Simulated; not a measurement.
# An Al vacancy in corundum Al2O3, 119 atoms, charge −3

Aim: the barrier for an atom's jump, from a relaxed start and a climbing-image band; single points by other levels frame it (PBEsol and HSE06).

Method: density functional theory, PAW datasets, plane waves.

### 1 The starting cell

119 atoms (47 Al, 72 O); a = 9.548 Å, b = 9.548 Å, c = 13.014 Å, α = 90.00°, β = 90.00°, γ = 120.00°. All atoms were shaken off their sites by about 0.02 Å along each axis. Defect site 1: (0.500, 0.500, 0.352).

Steps to follow: (2) PBEsol relaxation at the single k point (¼, ¼, ¼), on 1 × NVIDIA H100 80GB HBM3 with 4 threads of AMD EPYC 7R13; (3) HSE06 single point at the single k point (¼, ¼, ¼), on 1 × NVIDIA H100 80GB HBM3 with 4 threads of AMD EPYC 7R13; (4) PBEsol band at the single k point (¼, ¼, ¼), on 1 × NVIDIA H100 80GB HBM3 with 4 threads of AMD EPYC 7R13; (5) HSE06 single point at the single k point (¼, ¼, ¼), on 1 × NVIDIA H100 80GB HBM3 with 4 threads of AMD EPYC 7R13.

### 2 PBEsol relaxation in the fixed cell

in.yaml reads:

```yaml
crystal:
  lattice:
    - [9.547862, 0.000000, 0.000000]
    - [-4.773931, 8.268691, 0.000000]
    - [0.000000, 0.000000, 13.013576]
  atoms:
    - { symbol: Al, position: [0.335690, 0.169463, 0.184105] }
    - { symbol: Al, position: [0.335242, 0.665779, 0.184041] }
    - { symbol: Al, position: [0.832246, 0.166493, 0.182707] }
    - { symbol: Al, position: [0.831550, 0.664514, 0.183359] }
    - { symbol: Al, position: [0.163661, 0.331567, 0.021010] }
    - { symbol: Al, position: [0.168128, 0.831553, 0.018045] }
    - { symbol: Al, position: [0.665704, 0.335270, 0.017471] }
    - { symbol: Al, position: [0.663494, 0.829682, 0.019459] }
    - { symbol: Al, position: [0.168256, 0.331985, 0.314248] }
    - { symbol: Al, position: [0.173892, 0.837079, 0.312466] }
    - { symbol: Al, position: [0.664950, 0.330847, 0.314097] }
    - { symbol: Al, position: [0.667405, 0.831972, 0.316685] }
    - { symbol: Al, position: [0.164808, 0.330546, 0.516806] }
    - { symbol: Al, position: [0.161744, 0.828987, 0.518033] }
    - { symbol: Al, position: [0.669579, 0.334037, 0.520724] }
    - { symbol: Al, position: [0.666143, 0.830965, 0.520684] }
    - { symbol: Al, position: [0.999404, 0.001536, 0.354109] }
    - { symbol: Al, position: [0.002022, 0.500828, 0.351299] }
    - { symbol: Al, position: [0.499432, 0.997625, 0.349836] }
    - { symbol: Al, position: [0.999228, 0.002894, 0.147147] }
    - { symbol: Al, position: [0.999286, 0.500185, 0.147580] }
    - { symbol: Al, position: [0.504015, 0.999194, 0.148945] }
    - { symbol: Al, position: [0.499942, 0.499674, 0.145788] }
    - { symbol: Al, position: [0.999790, 0.001599, 0.643957] }
    - { symbol: Al, position: [0.996191, 0.500109, 0.648144] }
    - { symbol: Al, position: [0.501926, 0.999055, 0.647810] }
    - { symbol: Al, position: [0.494398, 0.498336, 0.650333] }
    - { symbol: Al, position: [0.999892, 0.994724, 0.852513] }
    - { symbol: Al, position: [0.000412, 0.501017, 0.850738] }
    - { symbol: Al, position: [0.493872, 0.996244, 0.854458] }
    - { symbol: Al, position: [0.497457, 0.495461, 0.850128] }
    - { symbol: Al, position: [0.333025, 0.163054, 0.686757] }
    - { symbol: Al, position: [0.332392, 0.668062, 0.683892] }
    - { symbol: Al, position: [0.832806, 0.168406, 0.686186] }
    - { symbol: Al, position: [0.832061, 0.662760, 0.687051] }
    - { symbol: Al, position: [0.330273, 0.165497, 0.477448] }
    - { symbol: Al, position: [0.330877, 0.667802, 0.483397] }
    - { symbol: Al, position: [0.832885, 0.169570, 0.483353] }
    - { symbol: Al, position: [0.831139, 0.664718, 0.480908] }
    - { symbol: Al, position: [0.330437, 0.165859, 0.980365] }
    - { symbol: Al, position: [0.333316, 0.664772, 0.982605] }
    - { symbol: Al, position: [0.837424, 0.168363, 0.982840] }
    - { symbol: Al, position: [0.829310, 0.665601, 0.981703] }
    - { symbol: Al, position: [0.165379, 0.333715, 0.812988] }
    - { symbol: Al, position: [0.166171, 0.833454, 0.812225] }
    - { symbol: Al, position: [0.671383, 0.337677, 0.815835] }
    - { symbol: Al, position: [0.667711, 0.835280, 0.814791] }
    - { symbol: O, position: [0.150386, 0.994750, 0.252422] }
    - { symbol: O, position: [0.149750, 0.499695, 0.247861] }
    - { symbol: O, position: [0.653157, 0.999292, 0.242979] }
    - { symbol: O, position: [0.654088, 0.500485, 0.253249] }
    - { symbol: O, position: [0.335128, 0.014497, 0.084539] }
    - { symbol: O, position: [0.330297, 0.513682, 0.082926] }
    - { symbol: O, position: [0.832861, 0.013990, 0.081759] }
    - { symbol: O, position: [0.837116, 0.516426, 0.083225] }
    - { symbol: O, position: [0.999885, 0.153371, 0.252799] }
    - { symbol: O, position: [0.000893, 0.655371, 0.250472] }
    - { symbol: O, position: [0.499076, 0.151136, 0.251145] }
    - { symbol: O, position: [0.499027, 0.653381, 0.250792] }
    - { symbol: O, position: [0.350200, 0.349001, 0.250811] }
    - { symbol: O, position: [0.345822, 0.844114, 0.250330] }
    - { symbol: O, position: [0.845526, 0.345584, 0.249950] }
    - { symbol: O, position: [0.847569, 0.845130, 0.249636] }
    - { symbol: O, position: [0.179372, 0.165750, 0.080372] }
    - { symbol: O, position: [0.179712, 0.666364, 0.082339] }
    - { symbol: O, position: [0.681060, 0.166873, 0.085752] }
    - { symbol: O, position: [0.681004, 0.668517, 0.082425] }
    - { symbol: O, position: [0.180632, 0.017066, 0.583485] }
    - { symbol: O, position: [0.180871, 0.513544, 0.580739] }
    - { symbol: O, position: [0.682139, 0.016768, 0.583216] }
    - { symbol: O, position: [0.679147, 0.511117, 0.583371] }
    - { symbol: O, position: [0.165205, 0.173052, 0.416216] }
    - { symbol: O, position: [0.165286, 0.680440, 0.417074] }
    - { symbol: O, position: [0.664948, 0.176795, 0.417872] }
    - { symbol: O, position: [0.670581, 0.684058, 0.417241] }
    - { symbol: O, position: [0.014258, 0.335722, 0.416512] }
    - { symbol: O, position: [0.013099, 0.834057, 0.415476] }
    - { symbol: O, position: [0.512594, 0.330928, 0.417928] }
    - { symbol: O, position: [0.516557, 0.834708, 0.416870] }
    - { symbol: O, position: [0.014704, 0.178245, 0.914310] }
    - { symbol: O, position: [0.015973, 0.680641, 0.917813] }
    - { symbol: O, position: [0.518255, 0.185632, 0.917694] }
    - { symbol: O, position: [0.512507, 0.677081, 0.918259] }
    - { symbol: O, position: [0.000032, 0.346807, 0.751186] }
    - { symbol: O, position: [0.001631, 0.846759, 0.748017] }
    - { symbol: O, position: [0.498918, 0.349689, 0.749353] }
    - { symbol: O, position: [0.505837, 0.852516, 0.748809] }
    - { symbol: O, position: [0.484152, 0.319395, 0.082990] }
    - { symbol: O, position: [0.487307, 0.820542, 0.083917] }
    - { symbol: O, position: [0.985953, 0.319338, 0.081561] }
    - { symbol: O, position: [0.985621, 0.823364, 0.084016] }
    - { symbol: O, position: [0.488836, 0.168193, 0.582736] }
    - { symbol: O, position: [0.487231, 0.664720, 0.584039] }
    - { symbol: O, position: [0.984809, 0.168189, 0.582498] }
    - { symbol: O, position: [0.989864, 0.666820, 0.583841] }
    - { symbol: O, position: [0.331223, 0.318111, 0.582786] }
    - { symbol: O, position: [0.335187, 0.819960, 0.582066] }
    - { symbol: O, position: [0.833260, 0.320530, 0.583104] }
    - { symbol: O, position: [0.838202, 0.821971, 0.584454] }
    - { symbol: O, position: [0.319543, 0.485122, 0.417210] }
    - { symbol: O, position: [0.320688, 0.991836, 0.416142] }
    - { symbol: O, position: [0.818435, 0.486105, 0.417664] }
    - { symbol: O, position: [0.817952, 0.983284, 0.414083] }
    - { symbol: O, position: [0.323902, 0.333429, 0.915583] }
    - { symbol: O, position: [0.321637, 0.832245, 0.916542] }
    - { symbol: O, position: [0.819086, 0.330305, 0.918772] }
    - { symbol: O, position: [0.818292, 0.828787, 0.912005] }
    - { symbol: O, position: [0.351314, 0.001183, 0.750629] }
    - { symbol: O, position: [0.343771, 0.495883, 0.750373] }
    - { symbol: O, position: [0.848044, 0.001895, 0.750158] }
    - { symbol: O, position: [0.845437, 0.497532, 0.750326] }
    - { symbol: O, position: [0.153230, 0.151500, 0.749544] }
    - { symbol: O, position: [0.152021, 0.655767, 0.750199] }
    - { symbol: O, position: [0.649667, 0.152502, 0.752326] }
    - { symbol: O, position: [0.653611, 0.654632, 0.751869] }
    - { symbol: O, position: [0.164225, 0.483558, 0.914977] }
    - { symbol: O, position: [0.163152, 0.983573, 0.914735] }
    - { symbol: O, position: [0.663215, 0.483382, 0.916985] }
    - { symbol: O, position: [0.668970, 0.988243, 0.912959] }
  symmetry: { detect: false }
kpoints:
  mp_grid: { grid: [1, 1, 1], shift: [0.25, 0.25, 0.25] }
hamiltonian:
  xc: pbesol
total_charge: -3
scf:
  occupations: { method: fermi_dirac, width: 0.01 }
relax:
  f_tol: 0.03
  max_steps: 80
  escape_saddle: false
  adjacent_minimum: "off"
output:
  forces: true
  eigenvalues: true
  populations: true
  charged_corrections: { epsilon: 10 }
```

The run is started by

```bash
dft run in.yaml --threads 4 --pin off --max-ram 42750MiB --runs-dir r --events-out ev --progress --plain --backend cuda --devices 0, --max-vram 37GiB
```

Output:

```text
Pseudopotentials: kind: paw
Functional definition: PBEsol
  exchange = pbesol_x
  correlation = pbesol_c
Crystal: 119 atoms, lattice volume = 1027.400 Å³
Basis set: ecut = 420 eV, 20023 PW (Γ), exchange–correlation on 128×128×180 points (8 copies of the dense FFT grid, shifted against one another)
Bands: 407, of which v1, the nominal top of the filled ones, is band 288 counted from 1 (287 counted from 0)
Symmetry: 1 space group operations
k-points: 1
Non-local potential: Al, projectors of the file, l = 0: 2, l = 1: 2, l = 2: 1
Non-local potential: O, projectors of the file, l = 0: 2, l = 1: 2, l = 2: 1
PAW form: soft (Blöchl's): semilocal exchange-correlation on the pseudo side does not see the compensation charge
PAW frozen core: Al, regenerated for the run's functional, and the local potential with it (the file was generated under x = pbe(κ = 0.804, μ = 0.2195149727645171), c = pbe(β = 0.06672455060314922))
PAW frozen core: O, regenerated for the run's functional, and the local potential with it (the file was generated under x = pbe(κ = 0.804, μ = 0.2195149727645171), c = pbe(β = 0.06672455060314922))
PAW one-centre angular grid: Al, 110 points (default); XC on 64 Gauss nodes
PAW one-centre angular grid: O, 110 points (default); XC on 64 Gauss nodes
Initial density: superposition of atomic densities (neutral atoms scaled as one to the charged cell's electrons: chi_scale 0, normalization atom), corrected by the library's trained network
Initial wavefunctions: pseudopotential atomic-orbital guess
Functional: x = pbesol(κ = 0.804, μ = 0.12345679012345678), c = pbesol(β = 0.046)
SCF iter   1: F=—  HF=-65181.956322 eV  |F-HF|=—  |Δ(HF+E_count)|=         —  Δρ=2.80e-2  dr2=7.61e0  ethr=1.77e-3  ⟨swp⟩=7.0  Hψ=1973  notcnv=0  defer=45
preconditioner: auto → Resta (q_TF=auto, 2.477 Å⁻¹)  ε∞=3.7  [insulator: Δε(μ)=4.860 eV  Ē_g=17.050 eV  σ=0.010 eV  W_gap=1.00  n_scr=262 (ndim 8)  ℏωp=27.8 eV  f_vac=0.001  D(μ)=0.00/eV (n_scr^D=0)  ε∞_Penn≈3.7]
SCF iter   2: F=—  HF=-65179.698233 eV  |F-HF|=—  |Δ(HF+E_count)|=    2.26e0  Δρ=5.65e-3  dr2=5.16e-1  ethr=1.32e-3  ⟨swp⟩=2.0  Hψ=640  notcnv=0  defer=115
SCF iter   3: F=—  HF=-65179.578797 eV  |F-HF|=—  |Δ(HF+E_count)|=   1.19e-1  Δρ=2.70e-3  dr2=1.67e-1  ethr=8.96e-5  ⟨swp⟩=2.0  Hψ=691  notcnv=0  defer=115
SCF iter   4: F=—  HF=-65179.528141 eV  |F-HF|=—  |Δ(HF+E_count)|=   5.07e-2  Δρ=1.75e-3  dr2=2.34e-2  ethr=2.90e-5  ⟨swp⟩=3.0  Hψ=516  notcnv=0  defer=115
SCF iter   5: F=—  HF=-65179.521886 eV  |F-HF|=—  |Δ(HF+E_count)|=   6.26e-3  Δρ=4.36e-4  dr2=1.52e-3  ethr=4.05e-6  ⟨swp⟩=3.0  Hψ=708  notcnv=0  defer=115
SCF iter   6: F=—  HF=-65179.525254 eV  |F-HF|=—  |Δ(HF+E_count)|=   3.37e-3  Δρ=8.93e-5  dr2=7.03e-5  ethr=2.63e-7  ⟨swp⟩=2.0  Hψ=514  notcnv=0  defer=115
SCF iter   7: F=-65179.525257 eV  HF=-65179.525265 eV  |F-HF|=8.29e-6  |Δ(HF+E_count)|=   1.05e-5  Δρ=4.77e-5  dr2=1.77e-5  ethr=3.91e-9  ⟨swp⟩=22.0  Hψ=2986  notcnv=0
SCF 1 converged in 7 iterations: F = -65179.525257 eV  dr2 = 1.77e-5
relax step   1: F+E_penalty+E_count = -65179.52525665 eV  Δ(F+E_penalty+E_count) = +0.000e0 eV  max|allowed force component| = 5.925e0 eV/Å  Δτ_max = 0.0000 Å  (7 SCF iters, dr2 threshold 2.25e-5 eV, accepted)
[... 11 lines left out ...]
relax step   2: F+E_penalty+E_count = -65183.73726957 eV  Δ(F+E_penalty+E_count) = -4.212e0 eV  max|allowed force component| = 3.756e0 eV/Å  Δτ_max = 0.1660 Å  (6 SCF iters, dr2 threshold 1.00e-4 eV, accepted)
[... 7 lines left out ...]
relax step   3: F+E_penalty+E_count = -65185.20037158 eV  Δ(F+E_penalty+E_count) = -1.463e0 eV  max|allowed force component| = 8.917e-1 eV/Å  Δτ_max = 0.1784 Å  (6 SCF iters, dr2 threshold 1.00e-4 eV, accepted)
[... 8 lines left out ...]
relax step   4: F+E_penalty+E_count = -65185.58301008 eV  Δ(F+E_penalty+E_count) = -3.826e-1 eV  max|allowed force component| = 4.741e-2 eV/Å  Δτ_max = 0.0546 Å  (6 SCF iters, dr2 threshold 4.97e-5 eV, accepted)
[... 8 lines left out ...]
relax step   5: F+E_penalty+E_count = -65185.58485777 eV  Δ(F+E_penalty+E_count) = -1.848e-3 eV  max|allowed force component| = 6.514e-3 eV/Å  Δτ_max = 0.0059 Å  (6 SCF iters, accepted)
SCF converged after 6 iterations
Free energy (F): -65185.584858 eV
Harris-Foulkes:  -65185.584858 eV  (|F-HF|=8.47e-9)
Internal energy: -65185.584858 eV  (E = F + TS)
E sigma→0 (E₀):  -65185.584858 eV
Fermi energy:    11.356249 eV
--- Per-component energies (eV) ---
  E_band       = 614.607638
  E_kinetic    = 14159.256216
  E_local      = -24019.646560  (includes V_loc(G=0)·N_el)
  E_nonlocal   = 3921.076916
  E_hartree    = 8835.239636
  E_xc         = -7257.304606
  E_vxc        = -8316.197326  (∫ρ·V_xc dr)
  E_paw        = -32393.733435  (= ΣΔE_a)
  E_vpaw       = -2800.544372  (= ΣTr[D̂ρ^β])
  E_aug_tail   = 0.182009  (compensation charges beyond the density's cutoff)
  E_ewald      = -28434.095297
  E_core_change = 3.440264  (= ΣΔE_core)
  E_smearing   = -0.000000  (= −TS)
  E_closure    = 0.000000  (closes the sum)
  E_deformation_potential = -55.018635  (in the stress; not in F)
  Σ components = -65185.584858   (vs F -65185.584858, Δ=0.00e0)
--- Forces (eV/Å), atoms counted from 1 ---
  atom   1  Al    -0.00024590    -0.00260547     0.00222025
  atom   2  Al    -0.00136228     0.00201849     0.00338190
[... 6 atoms left out ...]
  atom   9  Al    -0.00433730     0.00264922     0.00118276
  atom  10  Al     0.00076244     0.00074464     0.00580358
  atom  11  Al     0.00200161    -0.00425316    -0.00234652
  atom  12  Al     0.00500366     0.00229149     0.00009725
[... 10 atoms left out ...]
  atom  23  Al     0.00125442    -0.00051970     0.00081918
[... 27 atoms left out ...]
  atom  51  O     -0.00214342     0.00130667     0.00369834
[... 7 atoms left out ...]
  atom  59  O      0.00108759    -0.00172309     0.00467259
  atom  60  O      0.00224849     0.00112973     0.00251513
[... 2 atoms left out ...]
  atom  63  O     -0.00270648    -0.00128569     0.00451370
[... 10 atoms left out ...]
  atom  74  O     -0.00443283     0.00355787    -0.00281625
  atom  75  O      0.00324670    -0.00285647    -0.00249035
  atom  76  O      0.00640511     0.00279271    -0.00270960
[... 1 atom left out ...]
  atom  78  O     -0.00480415     0.00076932    -0.00245442
[... 21 atoms left out ...]
  atom 100  O      0.00029784     0.00404009    -0.00300978
[... 2 atoms left out ...]
  atom 103  O     -0.00063015    -0.00651405    -0.00334652
[... 16 atoms left out ...]
  max |Σ_I F_I| component: 7.27e-6 eV/Å
--- Charged-cell corrections in eV (Makov–Payne, q = -3.000 e, ε = 10.000) ---
  F (periodic)     = -65185.584858  (uncorrected; the corrections below are reported, never added to it)
  E_corr1          = +1.740579  (monopole, q²α_M/2εL)
  F Makov-Payne    = -65183.844278  (F + E_corr1; no measured alignment; for a localised charge, not one spread in a band: unchecked)
--- Band table (eV) ---
  k-point 0: bands = [... 276 lower levels ..., "7.1504", "7.1767", "7.2187", "7.2350", "7.2616", "7.3231", "7.6346", "7.8447", "7.8918", "7.9695", "8.1983", "8.3210", "14.3915", "15.1014", "15.1928", "15.2652", "15.7389", "15.8515", "16.0381", "16.4244", "16.4358", "16.5169", "16.5300", "16.5705", ... 107 higher levels ...]
--- Relaxed structure (5 steps of the walk, 5 accepted, 0 SCFs on fresh bases) ---
  F+E_penalty+E_count = -65185.58485777 eV   max|allowed force component| = 6.514e-3 eV/Å
  atoms:
    - { symbol: Al, position: [0.3330587837657816, 0.16531445277656787, 0.1842654440858238] }
    - { symbol: Al, position: [0.3323390132324179, 0.6666133926572962, 0.18424904945147533] }
[... 6 atoms left out ...]
    - { symbol: Al, position: [0.1886078233716797, 0.34431796923124036, 0.31633322104994116] }
[... 2 atoms left out ...]
    - { symbol: Al, position: [0.6557535665145766, 0.8110482872023804, 0.3163403096148561] }
[... 10 atoms left out ...]
    - { symbol: Al, position: [0.49990064769375464, 0.4997542308717254, 0.1640262322997406] }
[... 27 atoms left out ...]
    - { symbol: O, position: [0.6629824174312331, 0.5010356922952783, 0.23974663133734603] }
[... 7 atoms left out ...]
    - { symbol: O, position: [0.4986268006927812, 0.6615637907828392, 0.23970533019950702] }
    - { symbol: O, position: [0.33809623571480774, 0.3366503106383558, 0.2397351545645773] }
[... 14 atoms left out ...]
    - { symbol: O, position: [0.6784234176593628, 0.6954868281814062, 0.42071969880056725] }
[... 2 atoms left out ...]
    - { symbol: O, position: [0.5171551834921875, 0.32114645187543883, 0.42069291090135696] }
[... 21 atoms left out ...]
    - { symbol: O, position: [0.30420080351262696, 0.4825566917692626, 0.42070840396984965] }
[... 19 atoms left out; the next input holds them all, rounded ...]
--- Löwdin populations: 119 sites ---
  site symbol       q [e]
     0     Al      1.7481
     1     Al      1.7481
[... 6 atoms left out ...]
     8     Al      1.7331
[... 2 atoms left out ...]
    11     Al      1.7329
[... 10 atoms left out ...]
    22     Al      1.7445
[... 27 atoms left out ...]
    50      O      6.8323
[... 7 atoms left out ...]
    58      O      6.8322
    59      O      6.8322
[... 14 atoms left out ...]
    74      O      6.8340
[... 2 atoms left out ...]
    77      O      6.8338
[... 21 atoms left out ...]
    99      O      6.8339
[... 19 atoms left out ...]
  spilling = 0.008319 (of n_electrons = 576.000000)
```

Run time: 10 s. Hardware: 1 × NVIDIA H100 80GB HBM3 with 4 threads of AMD EPYC 7R13, shared host; peak host memory 1.5 GiB.

Recorded steps of the relaxation:

```
accepted step  energy change (eV)  largest force component (eV/Å)  SCF cycles
            1               0.000                           5.925           7
            2              -4.212                           3.756           6
            3              -5.675                           0.892           6
            4              -6.058                           0.047           6
            5              -6.060                           0.007           6
```

Largest shifts, less the median shift:

```
atom  shift (Å)      dx      dy      dz
Al23      0.235  -0.003   0.002   0.235
 O51      0.195   0.080   0.006  -0.178
Al11      0.192  -0.156   0.109   0.027
 O60      0.187  -0.059  -0.101  -0.146
Al12      0.173  -0.013  -0.172  -0.007
 Al9      0.170   0.133   0.103   0.025
 O59      0.168  -0.045   0.069  -0.146
O100      0.144  -0.136  -0.020   0.043
```

Distances from the vacant site:

```
atom  before (Å)  after (Å)  own shift (Å)
 O75       1.897      2.001          0.107
O100       1.861      2.002          0.143
 O78       1.884      2.005          0.126
 O59       1.974      2.130          0.165
 O51       1.952      2.131          0.194
 O60       1.949      2.133          0.185
Al23       2.684      2.447          0.237
Al12       2.783      2.614          0.173
```

At the single k point (¼, ¼, ¼) the filled levels end at 8.321 eV and the empty ones begin at 14.392 eV, a spacing of 6.07 eV.

[end of part 1 of 4]
